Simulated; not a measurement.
# Li2Re: what a guessed cell relaxes into, part 2 of 3

The task: take a trial cell of Li2Re to zero force and stress.

DFT PBE, scalar-relativistic, plane waves, PAW.

## 4. Another rough relaxation

The last step of the unfinished run is taken as the new start.

input.yaml

```yaml
crystal:
  lattice:
    - [3.5686155885, -2.864e-07, 0.0]
    - [-1.7843075462, 3.0905118992, 0.0]
    - [0.0, 0.0, 26.98625024]
  atoms:
    - { symbol: Li, position: [0.3333333333, 0.6666666667, 0.3478746666] }
    - { symbol: Li, position: [0.6666666667, 0.3333333333, 0.2450198578] }
    - { symbol: Re, position: [0.0, 0.0, 0.2964472622] }
  periodic: [true, true, false]
basis:
  ecutwfc: 420
kpoints:
  mp_grid: { grid: [6, 6, 1] }
hamiltonian:
  xc: pbe
scf:
  occupations: { method: gaussian, width: 0.1 }
  lower_state_search: "off"
output:
  forces: true
  stress: true
  eigenvalues: true
relax:
  adjacent_minimum: "off"
  f_tol: 0.04
  max_steps: 70
  cell: { stress_2d_tol: 0.16 }
```

Launch:

```
$ dft run input.yaml --threads 1 --pin off --max-ram 2048MiB --backend cpu --events-out ev --progress --plain --runs-dir out
```

The log of the run:

```text
Warning: crystal.periodic: the lattice vector that does not repeat stood 0.000° off the slab's normal, 26.986 Å along it as the deck builds it. The run solves the slab on a vector along the normal, 29.351 Å long, with every atom where it was (on the deck's vector they left 24.21 Å outside them, and the widest stretch free of ions among them is 1.39 Å). A fractional position that the run reports is one of the run's cell, which starts as this one, and not of the deck's: it goes into a deck with that cell's vectors. The slab on that cell runs as it stands in a deck that lists each atom with its symbol and moment, types crystal.periodic and leaves out crystal.checkpoint, crystal.saddle_side, crystal.structure_sha256, crystal.space_group, crystal.setting, crystal.reduce_to_primitive, crystal.supercell, crystal.defects and each atom's wyckoff. Where those keys changed the vectors of the plane, lay the indices of each lattice_plane and lattice_line anew on these rows. Along the normal they count this vector already. An outside_sphere can name other atoms there (type this run's as sites). In the order of the run's atom list the slab is: crystal.lattice: [[3.5686155885, -2.864e-7, 0.0], [-1.7843075462, 3.0905118992, 0.0], [-0.0, -0.0, 29.35133121732831]]; position: [0.3333333333, 0.6666666667000001, 0.3198435101806157]; position: [0.6666666666999999, 0.3333333332999999, 0.2252765691409715]; position: [0.0, 0.0, 0.2725600396607936];
Warning: RAYON_NUM_THREADS=1 ignored (pool sized by the plan → 1); use --threads N
crystal.periodic: the lattice vector that does not repeat stood 0.000° off the slab's normal, 26.986 Å along it as the deck builds it. The run solves the slab on a vector along the normal, 29.351 Å long, with every atom where it was (on the deck's vector they left 24.21 Å outside them, and the widest stretch free of ions among them is 1.39 Å). A fractional position that the run reports is one of the run's cell, which starts as this one, and not of the deck's: it goes into a deck with that cell's vectors. The slab on that cell runs as it stands in a deck that lists each atom with its symbol and moment, types crystal.periodic and leaves out crystal.checkpoint, crystal.saddle_side, crystal.structure_sha256, crystal.space_group, crystal.setting, crystal.reduce_to_primitive, crystal.supercell, crystal.defects and each atom's wyckoff. Where those keys changed the vectors of the plane, lay the indices of each lattice_plane and lattice_line anew on these rows. Along the normal they count this vector already. An outside_sphere can name other atoms there (type this run's as sites). In the order of the run's atom list the slab is: crystal.lattice: [[3.5686155885, -2.864e-7, 0.0], [-1.7843075462, 3.0905118992, 0.0], [-0.0, -0.0, 29.35133121732831]]; position: [0.3333333333, 0.6666666667000001, 0.3198435101806157]; position: [0.6666666666999999, 0.3333333332999999, 0.2252765691409715]; position: [0.0, 0.0, 0.2725600396607936];
Engine: dft, aarch64-unknown-linux-gnu
Pseudopotentials: kind: paw
Pseudopotential: Li, paw, valence charge 3, recommended cutoff 420 eV (normal), Li.paw
Pseudopotential: Re, paw, valence charge 15, recommended cutoff 420 eV (normal), Re.paw
Functional definition: PBE
  parameter kappa = 0.804
  parameter beta = 0.06672455060314922
  exchange = pbe_x(kappa = kappa, mu = beta*pi^2/3)
  correlation = pbe_c(beta = beta)
Crystal: 3 atoms, lattice volume = 323.711 Å³
Basis set: ecut = 420 eV, 6273 PW (Γ), exchange–correlation on 48×48×400 points (8 copies of the dense FFT grid, shifted against one another)
Bands: 15, of which v1, the nominal top of the filled ones, is band 11 counted from 1 (10 counted from 0)
Symmetry: 12 space group operations
Space group: P-3m1 (ITA 164), of the structure as read, at distance tolerance 6.9e-5 Å
k-points: 7 of 36
Non-local potential: Li, projectors of the file, l = 0: 3, l = 1: 2, l = 2: 1
Non-local potential: Re, projectors of the file, l = 0: 3, l = 1: 2, l = 2: 2, l = 3: 1
PAW form: soft (Blöchl's): semilocal exchange-correlation on the pseudo side does not see the compensation charge
PAW one-centre angular grid: Li, 110 points (default); XC on 64 Gauss nodes
PAW one-centre angular grid: Re, 590 points (default); XC on 64 Gauss nodes
Initial density: superposition of atomic densities (neutral atoms: chi_scale 0, normalization atom), corrected by the library's trained network
Initial wavefunctions: pseudopotential atomic-orbital guess
Functional: x = pbe(κ = 0.804, μ = 0.2195149727645171), c = pbe(β = 0.06672455060314922)
SCF iter   1: F=—  HF=-11272.441666 eV  |F-HF|=—  |Δ(HF+E_count)|=         —  Δρ=3.30e-3  dr2=4.04e-2  ethr=1.77e-3  ⟨swp⟩=8.7  Hψ=728  notcnv=0
preconditioner: auto → LDOS  [metal: Δε(μ)=0.082 eV  Ē_g=3.520 eV  σ=0.100 eV  W_gap=0.42  n_scr=16 (ndim 8)  ℏωp=6.2 eV  f_vac=0.778  D(μ)=3.30/eV (n_scr^D=12)  β→1.0]
SCF iter   2: F=—  HF=-11272.444484 eV  |F-HF|=—  |Δ(HF+E_count)|=   2.82e-3  Δρ=9.68e-4  dr2=3.89e-3  ethr=1.93e-4  ⟨swp⟩=2.4  Hψ=235  notcnv=0
SCF iter   3: F=—  HF=-11272.445303 eV  |F-HF|=—  |Δ(HF+E_count)|=   8.20e-4  Δρ=2.48e-4  dr2=3.07e-4  ethr=1.85e-5  ⟨swp⟩=3.6  Hψ=225  notcnv=0
SCF iter   4: F=—  HF=-11272.445304 eV  |F-HF|=—  |Δ(HF+E_count)|=   6.65e-7  Δρ=4.88e-5  dr2=8.70e-6  ethr=1.46e-6  ⟨swp⟩=2.7  Hψ=158  notcnv=0
SCF iter   5: F=—  HF=-11272.445278 eV  |F-HF|=—  |Δ(HF+E_count)|=   2.65e-5  Δρ=2.03e-5  dr2=2.60e-6  ethr=4.14e-8  ⟨swp⟩=3.1  Hψ=196  notcnv=0
SCF iter   6: F=—  HF=-11272.445278 eV  |F-HF|=—  |Δ(HF+E_count)|=   1.56e-7  Δρ=5.35e-6  dr2=1.46e-7  ethr=1.24e-8  ⟨swp⟩=2.0  Hψ=136  notcnv=0
SCF iter   7: F=-11272.445278 eV  HF=-11272.445278 eV  |F-HF|=1.47e-8  |Δ(HF+E_count)|=   4.34e-8  Δρ=9.44e-7  dr2=2.45e-9  ethr=4.76e-10  ⟨swp⟩=9.3  Hψ=554  notcnv=0
SCF 1 converged in 7 iterations: F = -11272.445278 eV  dr2 = 2.45e-9
relax step   1: F+E_penalty+E_count = -11272.44527780 eV  Δ(F+E_penalty+E_count) = +0.000e0 eV  max|allowed force component| = 1.335e0 eV/Å  Δτ_max = 0.0000 Å  P = -6.428 N/m  Ω = 323.711 Å³  fix = [c, alpha, beta]  reactions: c -0.000 N/m  (7 SCF iters, dr2 threshold 1.00e-7 eV, accepted)
Crystal: 3 atoms, lattice volume = 311.351 Å³
Basis set: ecut = 420 eV, 6045 PW (Γ), exchange–correlation on 48×48×400 points (8 copies of the dense FFT grid, shifted against one another)
Initial density: handed on by an earlier stage of this run
Initial wavefunctions: those handed on with the density
iter 1 solved again at ethr=9.79e-4 eV; its pass at ethr=3.10e-3 eV (dr2=2.05e-1 eV) is discarded
SCF iter   1: F=—  HF=-11273.101100 eV  |F-HF|=—  |Δ(HF+E_count)|=         —  Δρ=5.29e-3  dr2=2.08e-1  ethr=9.79e-4  ⟨swp⟩=1.7  Hψ=800  notcnv=0
preconditioner: auto → LDOS  [insulator: Δε(μ)=0.131 eV  Ē_g=3.362 eV  σ=0.100 eV  W_gap=0.65  n_scr=16 (ndim 8)  ℏωp=6.3 eV  f_vac=0.748  D(μ)=2.51/eV (n_scr^D=10)  ε∞_Penn≈4.5  β→1.0]
SCF iter   2: F=—  HF=-11273.093083 eV  |F-HF|=—  |Δ(HF+E_count)|=   8.02e-3  Δρ=3.77e-3  dr2=1.55e-1  ethr=9.79e-4  ⟨swp⟩=3.1  Hψ=208  notcnv=0
SCF iter   3: F=—  HF=-11273.072255 eV  |F-HF|=—  |Δ(HF+E_count)|=   2.08e-2  Δρ=1.14e-3  dr2=3.37e-3  ethr=7.38e-4  ⟨swp⟩=2.4  Hψ=185  notcnv=0
SCF iter   4: F=—  HF=-11273.072903 eV  |F-HF|=—  |Δ(HF+E_count)|=   6.48e-4  Δρ=2.74e-4  dr2=1.42e-4  ethr=1.60e-5  ⟨swp⟩=2.9  Hψ=187  notcnv=0
SCF iter   5: F=—  HF=-11273.073044 eV  |F-HF|=—  |Δ(HF+E_count)|=   1.41e-4  Δρ=9.58e-5  dr2=1.86e-5  ethr=6.74e-7  ⟨swp⟩=3.3  Hψ=205  notcnv=0
SCF iter   6: F=—  HF=-11273.073056 eV  |F-HF|=—  |Δ(HF+E_count)|=   1.15e-5  Δρ=1.77e-5  dr2=2.47e-6  ethr=8.84e-8  ⟨swp⟩=3.3  Hψ=196  notcnv=0
SCF iter   7: F=-11273.073056 eV  HF=-11273.073056 eV  |F-HF|=6.63e-8  |Δ(HF+E_count)|=   8.35e-8  Δρ=2.78e-6  dr2=4.66e-8  ethr=1.43e-9  ⟨swp⟩=8.0  Hψ=637  notcnv=0
SCF 2 converged in 7 iterations: F = -11273.073056 eV  dr2 = 4.66e-8
relax step   2: F+E_penalty+E_count = -11273.07305575 eV  Δ(F+E_penalty+E_count) = -6.278e-1 eV  max|allowed force component| = 7.830e-1 eV/Å  Δτ_max = 0.1949 Å  P = -9.459 N/m  Ω = 311.351 Å³  energy of the carried Pulay correction = +4.744e-4 eV  fix = [c, alpha, beta]  reactions: c -0.000 N/m  (7 SCF iters, dr2 threshold 3.00e-7 eV, accepted)
Crystal: 3 atoms, lattice volume = 284.885 Å³
Basis set: ecut = 420 eV, 5619 PW (Γ), exchange–correlation on 48×48×400 points (8 copies of the dense FFT grid, shifted against one another)
iter 1 solved again at ethr=1.38e-3 eV; its pass at ethr=3.10e-3 eV (dr2=2.91e-1 eV) is discarded
SCF iter   1: F=—  HF=-11273.928538 eV  |F-HF|=—  |Δ(HF+E_count)|=         —  Δρ=6.91e-3  dr2=2.88e-1  ethr=1.38e-3  ⟨swp⟩=1.9  Hψ=817  notcnv=0
preconditioner: auto → LDOS  [metal: Δε(μ)=0.100 eV  Ē_g=3.467 eV  σ=0.100 eV  W_gap=0.47  n_scr=16 (ndim 8)  ℏωp=6.6 eV  f_vac=0.730  D(μ)=3.55/eV (n_scr^D=14)  β→1.0]
SCF iter   2: F=—  HF=-11273.900735 eV  |F-HF|=—  |Δ(HF+E_count)|=   2.78e-2  Δρ=4.61e-3  dr2=6.73e-2  ethr=1.37e-3  ⟨swp⟩=3.0  Hψ=190  notcnv=0
SCF iter   3: F=—  HF=-11273.896570 eV  |F-HF|=—  |Δ(HF+E_count)|=   4.16e-3  Δρ=2.09e-3  dr2=2.33e-2  ethr=3.20e-4  ⟨swp⟩=3.0  Hψ=200  notcnv=0
SCF iter   4: F=—  HF=-11273.895468 eV  |F-HF|=—  |Δ(HF+E_count)|=   1.10e-3  Δρ=9.93e-4  dr2=4.05e-3  ethr=1.11e-4  ⟨swp⟩=1.9  Hψ=140  notcnv=0
SCF iter   5: F=—  HF=-11273.895203 eV  |F-HF|=—  |Δ(HF+E_count)|=   2.65e-4  Δρ=2.85e-4  dr2=8.67e-4  ethr=1.93e-5  ⟨swp⟩=2.1  Hψ=133  notcnv=0
SCF iter   6: F=—  HF=-11273.895121 eV  |F-HF|=—  |Δ(HF+E_count)|=   8.19e-5  Δρ=6.88e-5  dr2=2.51e-5  ethr=4.13e-6  ⟨swp⟩=2.1  Hψ=139  notcnv=0
SCF iter   7: F=—  HF=-11273.895110 eV  |F-HF|=—  |Δ(HF+E_count)|=   1.19e-5  Δρ=8.02e-6  dr2=2.15e-7  ethr=1.43e-9  ⟨swp⟩=9.7  Hψ=739  notcnv=0
SCF iter   8: F=-11273.895110 eV  HF=-11273.895110 eV  |F-HF|=1.65e-8  |Δ(HF+E_count)|=   4.07e-7  Δρ=8.77e-7  dr2=3.03e-9  ethr=1.02e-9  ⟨swp⟩=4.0  Hψ=409  notcnv=0
SCF 3 converged in 8 iterations: F = -11273.895110 eV  dr2 = 3.03e-9
relax step   3: F+E_penalty+E_count = -11273.89511001 eV  Δ(F+E_penalty+E_count) = -8.221e-1 eV  max|allowed force component| = 3.332e-1 eV/Å  Δτ_max = 0.1949 Å  P = -11.727 N/m  Ω = 284.885 Å³  energy of the carried Pulay correction = +1.555e-3 eV  fix = [c, alpha, beta]  reactions: c -0.000 N/m  (8 SCF iters, dr2 threshold 3.00e-7 eV, accepted)
[... 16 lines left out ...]
relax step   4: F+E_penalty+E_count = -11274.72191811 eV  Δ(F+E_penalty+E_count) = -8.268e-1 eV  max|allowed force component| = 2.032e-1 eV/Å  Δτ_max = 0.1251 Å  P = -12.422 N/m  Ω = 255.326 Å³  energy of the carried Pulay correction = +2.879e-3 eV  fix = [c, alpha, beta]  reactions: c -0.000 N/m  (9 SCF iters, dr2 threshold 3.00e-7 eV, accepted)
Crystal: 3 atoms, lattice volume = 227.462 Å³
Basis set: ecut = 420 eV, 4311 PW (Γ), exchange–correlation on 48×48×400 points (8 copies of the dense FFT grid, shifted against one another)
iter 1 solved again at ethr=1.24e-3 eV; its pass at ethr=3.10e-3 eV (dr2=2.60e-1 eV) is discarded
SCF iter   1: F=—  HF=-11275.507525 eV  |F-HF|=—  |Δ(HF+E_count)|=         —  Δρ=5.92e-3  dr2=2.55e-1  ethr=1.24e-3  ⟨swp⟩=1.7  Hψ=887  notcnv=0
preconditioner: auto → LDOS  [insulator: Δε(μ)=0.163 eV  Ē_g=4.106 eV  σ=0.100 eV  W_gap=0.72  n_scr=16 (ndim 8)  ℏωp=7.4 eV  f_vac=0.711  D(μ)=1.74/eV (n_scr^D=10)  ε∞_Penn≈4.2  β→1.0]
SCF iter   2: F=—  HF=-11275.494639 eV  |F-HF|=—  |Δ(HF+E_count)|=   1.29e-2  Δρ=6.35e-3  dr2=2.05e-1  ethr=1.22e-3  ⟨swp⟩=2.6  Hψ=183  notcnv=0
SCF iter   3: F=—  HF=-11275.477674 eV  |F-HF|=—  |Δ(HF+E_count)|=   1.70e-2  Δρ=7.58e-4  dr2=2.40e-3  ethr=9.77e-4  ⟨swp⟩=2.6  Hψ=199  notcnv=0
SCF iter   4: F=—  HF=-11275.477871 eV  |F-HF|=—  |Δ(HF+E_count)|=   1.98e-4  Δρ=4.02e-4  dr2=2.01e-3  ethr=1.14e-5  ⟨swp⟩=3.7  Hψ=203  notcnv=0
SCF iter   5: F=—  HF=-11275.477774 eV  |F-HF|=—  |Δ(HF+E_count)|=   9.72e-5  Δρ=1.27e-4  dr2=5.46e-5  ethr=9.58e-6  ⟨swp⟩=1.6  Hψ=118  notcnv=0
SCF iter   6: F=—  HF=-11275.477771 eV  |F-HF|=—  |Δ(HF+E_count)|=   3.37e-6  Δρ=6.19e-5  dr2=3.17e-5  ethr=2.60e-7  ⟨swp⟩=3.4  Hψ=189  notcnv=0
SCF iter   7: F=—  HF=-11275.477769 eV  |F-HF|=—  |Δ(HF+E_count)|=   1.46e-6  Δρ=2.72e-5  dr2=6.38e-6  ethr=1.51e-7  ⟨swp⟩=2.3  Hψ=147  notcnv=0
SCF iter   8: F=—  HF=-11275.477770 eV  |F-HF|=—  |Δ(HF+E_count)|=   5.06e-7  Δρ=1.52e-5  dr2=2.34e-6  ethr=3.04e-8  ⟨swp⟩=2.0  Hψ=137  notcnv=0
SCF iter   9: F=—  HF=-11275.477770 eV  |F-HF|=—  |Δ(HF+E_count)|=   6.86e-8  Δρ=7.71e-6  dr2=4.00e-7  ethr=1.11e-8  ⟨swp⟩=1.9  Hψ=126  notcnv=0
SCF iter  10: F=-11275.477770 eV  HF=-11275.477770 eV  |F-HF|=1.50e-8  |Δ(HF+E_count)|=   2.46e-8  Δρ=1.43e-6  dr2=1.97e-8  ethr=1.43e-9  ⟨swp⟩=9.0  Hψ=562  notcnv=0
SCF 5 converged in 10 iterations: F = -11275.477770 eV  dr2 = 1.97e-8
relax step   5: F+E_penalty+E_count = -11275.47776987 eV  Δ(F+E_penalty+E_count) = -7.559e-1 eV  max|allowed force component| = 2.446e-1 eV/Å  Δτ_max = 0.0913 Å  P = -11.037 N/m  Ω = 227.462 Å³  energy of the carried Pulay correction = +4.258e-3 eV  fix = [c, alpha, beta]  reactions: c -0.000 N/m  (10 SCF iters, dr2 threshold 3.00e-7 eV, accepted)
Step failed. What follows is not a result of the run: it is the report of the last solve that finished, which converged after 10 SCF iterations.
Free energy (F): -11275.477770 eV
Harris-Foulkes:  -11275.477770 eV  (|F-HF|=1.50e-8)
Internal energy: -11275.461992 eV  (E = F + TS)
E sigma→0 (E₀):  -11275.469881 eV
Entropy (-TS):   -0.015778 eV (-5.259 meV/atom)
Fermi energy:    -2.791566 eV
--- Per-component energies (eV) ---
  E_band       = -668.937792
  E_kinetic    = 575.764011
  E_local      = -32496.021037  (includes V_loc(G=0)·N_el)
  E_nonlocal   = -14.781384
  E_hartree    = 15880.076299
  E_xc         = -420.416942
  E_vxc        = -325.205038  (∫ρ·V_xc dr)
  E_paw        = -8701.317368  (= ΣΔE_a)
  E_vpaw       = -168.826233  (= ΣTr[D̂ρ^β])
  E_aug_tail   = -0.000138  (compensation charges beyond the density's cutoff)
  E_ewald      = 13901.234566
  E_smearing   = -0.015778  (= −TS)
  E_closure    = -0.000000  (closes the sum)
  Σ components = -11275.477770   (vs F -11275.477770, Δ=0.00e0)
--- Forces (eV/Å), atoms counted from 1 ---
  atom   1  Li    -0.00000000    -0.00000000     0.24457446
  atom   2  Li     0.00000000     0.00000000    -0.24457446
  atom   3  Re     0.00000000    -0.00000000     0.00000000
  max |Σ_I F_I| component: 5.55e-17 eV/Å
--- 2D stress c σ (N/m, compression-positive) ---
      -11.061326      -0.000000       0.000000
       -0.000000     -11.061326      -0.000000
        0.000000      -0.000000      -0.000000
  P = ½ c Tr σ = -11.0613 N/m
--- Band table (eV; the first three rows and the last of 7) ---
  k-point 0: bands = ["-82.4384", "-48.8476", "-48.8445", "-44.2527", "-44.0733", "-44.0733", "-9.2681", "-5.3308", "-4.8912", "-3.4365", "-3.4365", "-2.9879", "-2.1463", "-1.4357", "-1.4357"]
  k-point 1: bands = ["-82.4324", "-48.8428", "-48.8406", "-44.2407", "-44.1713", "-44.0972", "-8.4348", "-4.9831", "-4.8178", "-3.9636", "-2.8149", "-2.7323", "-2.4805", "-1.6681", "-0.5896"]
  k-point 2: bands = ["-82.4204", "-48.8335", "-48.8326", "-44.3633", "-44.2168", "-44.1446", "-6.8930", "-5.2280", "-4.7079", "-3.4178", "-2.3137", "-2.1098", "-0.9935", "-0.9417", "0.7686"]
  k-point 6: bands = ["-82.4114", "-48.8265", "-48.8265", "-44.3440", "-44.3440", "-44.1987", "-4.4829", "-4.4829", "-4.3636", "-4.3636", "-3.8756", "-0.1549", "1.1292", "1.1643", "1.1643"]
  the weakly bound empty levels are not read free of the cell's end (walk_step)
End of that report.
Error: this geometry's ions and any external_charges that add to its thickness leave 10.40 Å inside the cut of a slab, less than keeps its energies, forces and levels apart from the length of the vector that does not repeat. The run stands on 29.4 Å: of a walk, start a new run from the last geometry that it wrote, on the cell written with it and without its state (checkpoint.read): that run sets the vector longer where half of it is under 11.4 Å longer than that thickness; else type it 32.5 Å high, and each fraction along it times the written length over the new; of a band, list its images (neb.initial_path)
```

It took 16 s on 1 thread of Arm Neoverse V1, shared host; peak memory 0.44 GiB.

The program stopped on an error.

## 5. Another rough relaxation

The last step of the unfinished run is taken as the new start.

input.yaml

```yaml
crystal:
  lattice:
    - [2.9914030474, -2.401e-07, 0.0]
    - [-1.4957013158, 2.5906311521, 0.0]
    - [0.0, 0.0, 29.3513312173]
  atoms:
    - { symbol: Li, position: [0.3333333333, 0.6666666667, 0.3404978832] }
    - { symbol: Li, position: [0.6666666667, 0.3333333333, 0.2046221961] }
    - { symbol: Re, position: [0.0, 1.0, 0.2725600397] }
  periodic: [true, true, false]
basis:
  ecutwfc: 420
kpoints:
  mp_grid: { grid: [6, 6, 1] }
hamiltonian:
  xc: pbe
scf:
  occupations: { method: gaussian, width: 0.1 }
  lower_state_search: "off"
output:
  forces: true
  stress: true
  eigenvalues: true
relax:
  adjacent_minimum: "off"
  f_tol: 0.04
  max_steps: 70
  cell: { stress_2d_tol: 0.16 }
```

Launch:

```
$ dft run input.yaml --threads 1 --pin off --max-ram 2048MiB --backend cpu --events-out ev --progress --plain --runs-dir out
```

The log of the run, shortened:

```text
[...]
relax step   6: F+E_penalty+E_count = -11276.05193174 eV  Δ(F+E_penalty+E_count) = +2.161e-3 eV  max|allowed force component| = 1.069e-3 eV/Å  Δτ_max = 0.0000 Å  P = -0.031 N/m  Ω = 206.284 Å³  fix = [c, alpha, beta]  reactions: c -0.000 N/m  stress off target by 3.13e-2 N/m on what of [...]
SCF converged after 7 iterations
Free energy (F): -11276.051932 eV
[...]
E sigma→0 (E₀):  -11276.039361 eV
[...]
    - [2.7378926138590653, -2.1973512651666462e-7, 5.465769617140665e-82]
    - [-1.3689461166333308, 2.3710846663032927, 1.7553860621729356e-81]
    - [5.806031435581256e-81, 2.4883395994281135e-80, 31.776264592900638]
  atoms:
    - { symbol: Li, position: [0.33333333333333326, 0.6666666666666665, 0.32026368234812297] }
    - { symbol: Li, position: [0.6666666666666667, 0.33333333333333326, 0.1832567976924477] }
    - { symbol: Re, position: [-5.551115123125783e-17, 0.9999999999999997, 0.25176024002028535] }
```

Wall time 15 s (1 thread of Arm Neoverse V1, shared host); peak memory 0.4 GiB.

## 6. Spin check on a coarse mesh

input.yaml

```yaml
crystal:
  lattice:
    - [2.7378926139, -2.197e-07, 0.0]
    - [-1.3689461166, 2.3710846663, 0.0]
    - [0.0, 0.0, 31.7762645929]
  atoms:
    - { symbol: Li, position: [0.3333333333, 0.6666666667, 0.3202636823] }
    - { symbol: Li, position: [0.6666666667, 0.3333333333, 0.1832567977] }
    - { symbol: Re, position: [0.0, 1.0, 0.25176024], spin: 1.0 }
  periodic: [true, true, false]
basis:
  ecutwfc: 420
kpoints:
  mp_grid: { grid: [6, 6, 1] }
hamiltonian:
  xc: pbe
scf:
  occupations: { method: gaussian, width: 0.1 }
  lower_state_search: "off"
output:
  forces: true
  stress: true
  eigenvalues: true
  populations: true
magnetization:
  spin_polarized: true
```

Launch:

```
$ dft run input.yaml --threads 1 --pin off --max-ram 2048MiB --backend cpu --events-out ev --progress --plain --runs-dir out
```

The log of the run, shortened:

```text
[...]
SCF converged after 22 iterations
Magnetization: 0.5876 μB (10.7938 up, 10.2062 down)
Absolute magnetization: 0.5953 μB (∫|ρ↑−ρ↓|, with the PAW one-centre terms)
Spin contamination: 0.0060 ħ² per cell (⟨S²⟩ above its minimum at these occupations)
Per-site moments (μB) at R_I (Å): [(0.05309214672180893, 1.1096995053220973), (0.05309214672180903, 1.1096995053220975), (0.14684658873218095, 1.1096995053220973)]
[...]
  P = ½ c Tr σ = -0.2399 N/m
--- Band table (eV; the first three rows and the last of 14) ---
  k-point 0 ↑: bands = ["-83.2244", "-49.7118", "-49.7092", "-45.1199", "-44.6126", "-44.6126", "-10.9857", "-6.8537", "-6.1994", "-4.6023", "-4.4168", "-4.4168", "-3.7863", "-1.3563", "-1.3563"]
[...]
--- Löwdin populations: 3 sites ---
  site symbol       q [e]    m [muB]
     0     Li      2.5815     0.1210
     1     Li      2.5815     0.1210
     2     Re     15.3434     0.2458
  spilling = 0.023510 (of n_electrons = 21.000000)
```

Run time: 7.8 s. Hardware: 1 thread of Arm Neoverse V1, shared host; peak memory 0.4 GiB.

Site by site:

| atom | moment in the atom's sphere (μB) | Löwdin electrons |
| --- | --- | --- |
| Li1 | 0.05 | 2.58 |
| Li2 | 0.05 | 2.58 |
| Re3 | 0.15 | 15.34 |

The Löwdin counts miss 0.49 of the 21 electrons, which the atomic orbitals do not span, so they are no charges.

The same cell is solved with trial moments on Re. The largest site moment that stays is 0.15 μB and the cell's total 0.59 μB. The workflow keeps spin only above 0.25 μB on a site, so the next run goes without spin, although a moment survived, so a magnetic state may lie a little lower.

(Continued in part 3 of 3.)
